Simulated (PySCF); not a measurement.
# C₂H₃BBrFO₂: core binding energies at several levels of theory, part 3 of 4

PySCF 2.14.0. Atoms count from 0. The steps go on from the part before.

### 7 Core-electron binding energies: HF, X2C

The job: settings as JSON, then the geometry in Å.

```
{"job": {"kind": "xps", "xc": "HF"}, "charge": 0, "multiplicity": 1}
F     -1.121395    -1.273447     1.058115
C     -0.724847    -0.677260    -0.099328
C     -0.590280     0.837203     0.103734
O      0.802908     1.066950     0.227636
B      1.424311    -0.089107    -0.107030
Br     3.310179    -0.284405    -0.177611
O      0.561519    -1.108937    -0.414182
H     -1.427472    -0.983976    -0.890234
H     -1.114801     1.146476     1.019266
H     -0.983784     1.409340    -0.751242
```

Method: delta-SCF UKS HF, pcX-2 on the ionised atom, pcseg-1 elsewhere, spin-free X2C.

Log:

```text
ground state, core basis on atom 0 (F), 157 functions
  cycle   1  E = -2948.36783115  |g| = 8.89e-01
  cycle   2  E = -2948.50111566  |g| = 5.18e-01
  cycle   3  E = -2948.54790394  |g| = 6.98e-02
  cycle   4  E = -2948.54937108  |g| = 2.19e-02
  cycle   5  E = -2948.54950478  |g| = 4.45e-03
  cycle   6  E = -2948.54951315  |g| = 1.73e-03
  cycle   7  E = -2948.54951415  |g| = 6.02e-04
  cycle   8  E = -2948.54951431  |g| = 1.28e-04
  E(ground) = -2948.54951431 Eh
hole in F 1s of atom 0
  cycle   1  E = -2922.21243263  |g| = 2.56e+00
  cycle   2  E = -2922.87712063  |g| = 1.17e+00
  cycle   3  E = -2923.10082063  |g| = 8.87e-02
  cycle   4  E = -2923.10284220  |g| = 2.52e-02
  cycle   5  E = -2923.10312043  |g| = 1.25e-02
  cycle   6  E = -2923.10321821  |g| = 3.74e-03
  cycle   7  E = -2923.10322927  |g| = 1.24e-03
  cycle   8  E = -2923.10323062  |g| = 4.90e-04
  E(ion) = -2923.10323062 Eh   <S^2> = 0.7616   hole on atom = 1.000   binding energy = 692.429 eV
ground state, core basis on atom 1 (C), 157 functions
  cycle   1  E = -2948.50507665  |g| = 6.35e-02
  cycle   2  E = -2948.50548959  |g| = 3.69e-02
  cycle   3  E = -2948.50569230  |g| = 3.52e-03
  cycle   4  E = -2948.50569558  |g| = 7.30e-04
  cycle   5  E = -2948.50569577  |g| = 3.88e-04
  E(ground) = -2948.50569577 Eh
hole in C 1s of atom 1
  cycle   1  E = -2937.09763217  |g| = 1.49e+00
  cycle   2  E = -2937.39747810  |g| = 8.70e-01
  cycle   3  E = -2937.62699482  |g| = 1.68e-01
  cycle   4  E = -2937.63741795  |g| = 4.69e-02
  cycle   5  E = -2937.63862157  |g| = 2.16e-02
  cycle   6  E = -2937.64003711  |g| = 2.09e-02
  cycle   7  E = -2937.63945804  |g| = 1.35e-02
  cycle   8  E = -2937.63968459  |g| = 6.79e-03
  cycle   9  E = -2937.63977046  |g| = 2.64e-03
  cycle  10  E = -2937.63977772  |g| = 1.47e-03
  cycle  11  E = -2937.63977951  |g| = 6.22e-04
  cycle  12  E = -2937.63978005  |g| = 3.37e-04
  E(ion) = -2937.63978005 Eh   <S^2> = 0.8054   hole on atom = 1.000   binding energy = 295.677 eV
ground state, core basis on atom 2 (C), 157 functions
  cycle   1  E = -2948.50051275  |g| = 3.16e-02
  cycle   2  E = -2948.50064097  |g| = 6.54e-03
  cycle   3  E = -2948.50064966  |g| = 2.84e-03
  cycle   4  E = -2948.50065138  |g| = 5.45e-04
  cycle   5  E = -2948.50065148  |g| = 2.33e-04
  E(ground) = -2948.50065148 Eh
hole in C 1s of atom 2
  cycle   1  E = -2937.17134942  |g| = 1.49e+00
  cycle   2  E = -2937.50628580  |g| = 8.02e-01
  cycle   3  E = -2937.70962773  |g| = 1.34e-01
  cycle   4  E = -2937.71654186  |g| = 3.95e-02
  cycle   5  E = -2937.71745945  |g| = 1.88e-02
  cycle   6  E = -2937.71983074  |g| = 3.50e-02
  cycle   7  E = -2937.72962651  |g| = 1.81e-01
  cycle   8  E = -2937.72836313  |g| = 1.87e-01
  cycle   9  E = -2937.71980310  |g| = 9.94e-02
  cycle  10  E = -2937.71839752  |g| = 6.71e-02
  cycle  11  E = -2937.71789560  |g| = 4.68e-02
  cycle  12  E = -2937.71820503  |g| = 4.45e-02
  cycle  13  E = -2937.71782081  |g| = 4.82e-02
  cycle  14  E = -2937.71745346  |g| = 6.12e-02
  cycle  15  E = -2937.71779743  |g| = 4.91e-02
  cycle  16  E = -2937.71801629  |g| = 4.01e-02
  cycle  17  E = -2937.71878722  |g| = 1.85e-02
  cycle  18  E = -2937.71969065  |g| = 4.21e-02
  cycle  19  E = -2937.71839738  |g| = 1.68e-02
  cycle  20  E = -2937.71845785  |g| = 4.05e-03
  cycle  21  E = -2937.71846284  |g| = 1.11e-03
  cycle  22  E = -2937.71846164  |g| = 1.07e-03
  cycle  23  E = -2937.71846148  |g| = 7.71e-05
  E(ion) = -2937.71846148 Eh   <S^2> = 0.7968   hole on atom = 1.000   binding energy = 293.398 eV
ground state, core basis on atom 3 (O), 157 functions
  cycle   1  E = -2948.52839341  |g| = 3.79e-02
  cycle   2  E = -2948.52851263  |g| = 8.54e-03
  cycle   3  E = -2948.52852343  |g| = 4.79e-03
  cycle   4  E = -2948.52852726  |g| = 5.26e-04
  cycle   5  E = -2948.52852738  |g| = 2.27e-04
  E(ground) = -2948.52852738 Eh
hole in O 1s of atom 3
  cycle   1  E = -2927.90989810  |g| = 2.21e+00
  cycle   2  E = -2928.42387126  |g| = 1.17e+00
  cycle   3  E = -2928.71968293  |g| = 1.13e-01
  cycle   4  E = -2928.72339708  |g| = 2.75e-02
  cycle   5  E = -2928.72378716  |g| = 1.46e-02
  cycle   6  E = -2928.72396768  |g| = 5.85e-03
  cycle   7  E = -2928.72400481  |g| = 1.97e-03
  cycle   8  E = -2928.72400925  |g| = 6.23e-04
  cycle   9  E = -2928.72400972  |g| = 2.15e-04
  E(ion) = -2928.72400972 Eh   <S^2> = 0.7684   hole on atom = 1.000   binding energy = 538.908 eV
ground state, core basis on atom 4 (B), 157 functions
  cycle   1  E = -2948.49757051  |g| = 4.95e-02
  cycle   2  E = -2948.49787474  |g| = 2.69e-02
  cycle   3  E = -2948.49799755  |g| = 4.23e-03
  cycle   4  E = -2948.49800133  |g| = 8.02e-04
  cycle   5  E = -2948.49800151  |g| = 2.89e-04
  E(ground) = -2948.49800151 Eh
hole in B 1s of atom 4
  cycle   1  E = -2940.77545434  |g| = 1.17e+00
  cycle   2  E = -2940.97887057  |g| = 6.62e-01
  cycle   3  E = -2941.15501195  |g| = 1.65e-01
  cycle   4  E = -2941.16783795  |g| = 2.89e-02
  cycle   5  E = -2941.16861994  |g| = 1.62e-02
  cycle   6  E = -2941.16901116  |g| = 9.54e-03
  cycle   7  E = -2941.16924580  |g| = 4.97e-03
  cycle   8  E = -2941.16932036  |g| = 2.84e-03
  cycle   9  E = -2941.16934086  |g| = 1.49e-03
  cycle  10  E = -2941.16934824  |g| = 6.46e-04
  cycle  11  E = -2941.16934954  |g| = 3.56e-04
  E(ion) = -2941.16934954 Eh   <S^2> = 0.7894   hole on atom = 1.000   binding energy = 199.423 eV
ground state, core basis on atom 6 (O), 157 functions
  cycle   1  E = -2948.52863804  |g| = 3.79e-02
  cycle   2  E = -2948.52877258  |g| = 8.48e-03
  cycle   3  E = -2948.52878318  |g| = 4.96e-03
  cycle   4  E = -2948.52878738  |g| = 5.63e-04
  cycle   5  E = -2948.52878751  |g| = 2.21e-04
  E(ground) = -2948.52878751 Eh
hole in O 1s of atom 6
  cycle   1  E = -2927.90504568  |g| = 2.21e+00
  cycle   2  E = -2928.41688592  |g| = 1.17e+00
  cycle   3  E = -2928.71173498  |g| = 1.18e-01
  cycle   4  E = -2928.71569589  |g| = 3.30e-02
  cycle   5  E = -2928.71617084  |g| = 1.48e-02
  cycle   6  E = -2928.71636218  |g| = 5.86e-03
  cycle   7  E = -2928.71639907  |g| = 1.99e-03
  cycle   8  E = -2928.71640347  |g| = 6.42e-04
  cycle   9  E = -2928.71640393  |g| = 2.71e-04
  E(ion) = -2928.71640393 Eh   <S^2> = 0.7680   hole on atom = 1.000   binding energy = 539.122 eV
```

It took 46 s on 1 thread of Arm Neoverse V1, shared host; peak memory 0.72 GiB.

The holes in one table. −ε is the ground-state orbital energy:

| hole | stands for | environment | ΔSCF (eV) | −ε (eV) | ⟨S²⟩ |
| --- | --- | --- | --- | --- | --- |
| F1s on F0 | F0 | fluorine on an sp3 carbon | 692.43 | 716.7 | 0.762 |
| C1s on C1 | C1 | sp3 CH bonded to F and O | 295.68 | 310.4 | 0.805 |
| C1s on C2 | C2 | sp3 CH2 bonded to O | 293.40 | 308.3 | 0.797 |
| O1s on O3 | O3 | oxygen bonded to C, B, in a 5-membered ring | 538.91 | 561.1 | 0.768 |
| B1s on B4 | B4 | boron bonded to Br, 2 O, in a 5-membered ring | 199.42 | 210.1 | 0.789 |
| O1s on O6 | O6 | oxygen bonded to C, B, in a 5-membered ring | 539.12 | 561.2 | 0.768 |

### 8 X-ray photoelectron lines: SCAN, X2C

Settings changed since step 7:

```diff
@@ -1,2 +1,2 @@
-{"job": {"kind": "xps", "xc": "HF"}, "charge": 0, "multiplicity": 1}
+{"job": {"kind": "xps", "basis": "pcX-1"}, "charge": 0, "multiplicity": 1}
 F     -1.121395    -1.273447     1.058115
```

Level: delta-SCF UKS SCAN, pcX-1 on the ionised atom, pcseg-1 elsewhere, spin-free X2C.

Log:

```text
ground state, core basis on atom 0 (F), 136 functions
  cycle   1  E = -2951.81465008  |g| = 8.95e-01
  cycle   2  E = -2951.54864848  |g| = 1.53e+00
  cycle   3  E = -2951.94541594  |g| = 1.06e-01
  cycle   4  E = -2951.94707656  |g| = 6.73e-02
  cycle   5  E = -2951.94788519  |g| = 1.92e-02
  cycle   6  E = -2951.94795489  |g| = 5.56e-03
  cycle   7  E = -2951.94795801  |g| = 1.80e-03
  cycle   8  E = -2951.94795816  |g| = 6.95e-04
  cycle   9  E = -2951.94796082  |g| = 2.30e-04
  E(ground) = -2952.10453343 Eh
hole in F 1s of atom 0
  cycle   1  E = -2925.59002291  |g| = 2.57e+00
  cycle   2  E = -2923.58866055  |g| = 2.56e+00
  cycle   3  E = -2925.74575660  |g| = 1.12e+00
  cycle   4  E = -2926.42881888  |g| = 3.18e-01
  cycle   5  E = -2926.43937998  |g| = 2.49e-01
  cycle   6  E = -2926.46022232  |g| = 8.70e-02
  cycle   7  E = -2926.46306029  |g| = 1.39e-02
  cycle   8  E = -2926.46312870  |g| = 6.27e-03
  cycle   9  E = -2926.46315188  |g| = 1.61e-03
  cycle  10  E = -2926.46315534  |g| = 6.63e-04
  cycle  11  E = -2926.46315665  |g| = 2.88e-04
  E(ion) = -2926.62522796 Eh   <S^2> = 0.7566   hole on atom = 1.000   binding energy = 693.327 eV
ground state, core basis on atom 1 (C), 136 functions
  cycle   1  E = -2951.94939462  |g| = 3.98e-02
  cycle   2  E = -2951.94922059  |g| = 4.77e-02
  cycle   3  E = -2951.94965572  |g| = 6.50e-03
  cycle   4  E = -2951.94965974  |g| = 4.70e-03
  cycle   5  E = -2951.94966478  |g| = 5.26e-04
  cycle   6  E = -2951.94966416  |g| = 1.75e-04
  E(ground) = -2952.10369640 Eh
hole in C 1s of atom 1
  cycle   1  E = -2940.54805029  |g| = 1.50e+00
  cycle   2  E = -2933.26660045  |g| = 3.42e+00
  cycle   3  E = -2940.56597707  |g| = 1.04e+00
  cycle   4  E = -2940.96569540  |g| = 5.79e-01
  cycle   5  E = -2941.07810023  |g| = 2.02e-01
  cycle   6  E = -2941.09033120  |g| = 1.01e-01
  cycle   7  E = -2941.09445532  |g| = 2.74e-02
  cycle   8  E = -2941.09469591  |g| = 9.11e-03
  cycle   9  E = -2941.09473993  |g| = 3.72e-03
  cycle  10  E = -2941.09474740  |g| = 2.37e-03
  cycle  11  E = -2941.09475082  |g| = 1.13e-03
  cycle  12  E = -2941.09475021  |g| = 4.05e-04
  E(ion) = -2941.24917231 Eh   <S^2> = 0.7737   hole on atom = 1.000   binding energy = 295.367 eV
ground state, core basis on atom 2 (C), 136 functions
  cycle   1  E = -2951.94975115  |g| = 4.89e-02
  cycle   2  E = -2951.94935637  |g| = 6.34e-02
  cycle   3  E = -2951.95025309  |g| = 5.39e-03
  cycle   4  E = -2951.95025011  |g| = 5.24e-03
  cycle   5  E = -2951.95025179  |g| = 7.78e-04
  cycle   6  E = -2951.95025727  |g| = 3.41e-04
  E(ground) = -2952.10470024 Eh
hole in C 1s of atom 2
  cycle   1  E = -2940.62027001  |g| = 1.50e+00
  cycle   2  E = -2937.63406104  |g| = 2.59e+00
  cycle   3  E = -2940.76584978  |g| = 9.27e-01
  cycle   4  E = -2941.08089024  |g| = 4.87e-01
  cycle   5  E = -2941.16348238  |g| = 1.52e-01
  cycle   6  E = -2941.17020845  |g| = 8.06e-02
  cycle   7  E = -2941.17286715  |g| = 2.03e-02
  cycle   8  E = -2941.17301735  |g| = 6.88e-03
  cycle   9  E = -2941.17304563  |g| = 3.14e-03
  cycle  10  E = -2941.17305450  |g| = 1.59e-03
  cycle  11  E = -2941.17305582  |g| = 8.54e-04
  cycle  12  E = -2941.17305771  |g| = 2.69e-04
  E(ion) = -2941.32659870 Eh   <S^2> = 0.7736   hole on atom = 1.000   binding energy = 293.287 eV
ground state, core basis on atom 3 (O), 136 functions
  cycle   1  E = -2951.95299775  |g| = 4.01e-02
  cycle   2  E = -2951.95277116  |g| = 4.60e-02
  cycle   3  E = -2951.95329636  |g| = 7.25e-03
  cycle   4  E = -2951.95330025  |g| = 6.72e-03
  cycle   5  E = -2951.95330637  |g| = 8.18e-04
  cycle   6  E = -2951.95330360  |g| = 2.74e-04
  E(ground) = -2952.10509140 Eh
hole in O 1s of atom 3
  cycle   1  E = -2931.31228639  |g| = 2.22e+00
  cycle   2  E = -2930.54484458  |g| = 2.33e+00
  cycle   3  E = -2931.98206731  |g| = 5.68e-01
  cycle   4  E = -2932.05104064  |g| = 3.90e-01
  cycle   5  E = -2932.12044428  |g| = 7.67e-02
  cycle   6  E = -2932.12196503  |g| = 3.81e-02
  cycle   7  E = -2932.12255608  |g| = 9.64e-03
  cycle   8  E = -2932.12259449  |g| = 4.20e-03
  cycle   9  E = -2932.12260052  |g| = 1.27e-03
  cycle  10  E = -2932.12260125  |g| = 6.40e-04
  cycle  11  E = -2932.12260248  |g| = 1.92e-04
  E(ion) = -2932.27499026 Eh   <S^2> = 0.7615   hole on atom = 1.000   binding energy = 539.605 eV
ground state, core basis on atom 4 (B), 136 functions
  cycle   1  E = -2951.94864004  |g| = 3.10e-02
  cycle   2  E = -2951.94843259  |g| = 4.11e-02
  cycle   3  E = -2951.94872372  |g| = 1.03e-02
  cycle   4  E = -2951.94874548  |g| = 4.14e-03
  cycle   5  E = -2951.94874363  |g| = 5.83e-04
  cycle   6  E = -2951.94874470  |g| = 3.07e-04
  E(ground) = -2952.10505727 Eh
hole in B 1s of atom 4
  cycle   1  E = -2944.24639032  |g| = 1.18e+00
  cycle   2  E = -2942.72679648  |g| = 2.02e+00
  cycle   3  E = -2944.53142035  |g| = 4.49e-01
  cycle   4  E = -2944.60756134  |g| = 2.99e-01
  cycle   5  E = -2944.64423507  |g| = 1.14e-01
  cycle   6  E = -2944.64919980  |g| = 1.87e-02
  cycle   7  E = -2944.64929227  |g| = 1.77e-02
  cycle   8  E = -2944.64939920  |g| = 9.38e-03
  cycle   9  E = -2944.64944401  |g| = 4.55e-03
  cycle  10  E = -2944.64945650  |g| = 2.17e-03
  cycle  11  E = -2944.64946054  |g| = 8.78e-04
  cycle  12  E = -2944.64946023  |g| = 3.30e-04
  E(ion) = -2944.80264723 Eh   <S^2> = 0.7884   hole on atom = 1.000   binding energy = 198.709 eV
ground state, core basis on atom 6 (O), 136 functions
  cycle   1  E = -2951.95365721  |g| = 2.66e-02
  cycle   2  E = -2951.95355687  |g| = 2.83e-02
  cycle   3  E = -2951.95368866  |g| = 1.27e-02
  cycle   4  E = -2951.95371698  |g| = 3.80e-03
  cycle   5  E = -2951.95371985  |g| = 7.43e-04
  cycle   6  E = -2951.95371876  |g| = 1.92e-04
  E(ground) = -2952.10564244 Eh
hole in O 1s of atom 6
  cycle   1  E = -2931.30795273  |g| = 2.22e+00
  cycle   2  E = -2930.50158314  |g| = 2.37e+00
  cycle   3  E = -2931.94077277  |g| = 6.66e-01
  cycle   4  E = -2932.03778904  |g| = 4.59e-01
  cycle   5  E = -2932.11506245  |g| = 8.00e-02
  cycle   6  E = -2932.11653937  |g| = 4.65e-02
  cycle   7  E = -2932.11756736  |g| = 9.38e-03
  cycle   8  E = -2932.11759034  |g| = 5.39e-03
  cycle   9  E = -2932.11760161  |g| = 1.45e-03
  cycle  10  E = -2932.11760488  |g| = 4.93e-04
  E(ion) = -2932.27002303 Eh   <S^2> = 0.7613   hole on atom = 1.000   binding energy = 539.755 eV
```

Run time: 33 s. Hardware: 1 thread of Arm Neoverse V1, shared host; peak memory 0.46 GiB.

The holes in one table. −ε is the ground-state orbital energy:

| hole | stands for | environment | ΔSCF (eV) | −ε (eV) | ⟨S²⟩ |
| --- | --- | --- | --- | --- | --- |
| F1s on F0 | F0 | fluorine on an sp3 carbon | 693.33 | 666.7 | 0.757 |
| C1s on C1 | C1 | sp3 CH bonded to F and O | 295.37 | 277.9 | 0.774 |
| C1s on C2 | C2 | sp3 CH2 bonded to O | 293.29 | 275.9 | 0.774 |
| O1s on O3 | O3 | oxygen bonded to C, B, in a 5-membered ring | 539.60 | 517.6 | 0.762 |
| B1s on B4 | B4 | boron bonded to Br, 2 O, in a 5-membered ring | 198.71 | 182.7 | 0.788 |
| O1s on O6 | O6 | oxygen bonded to C, B, in a 5-membered ring | 539.75 | 517.8 | 0.761 |

[end of part 3 of 4]
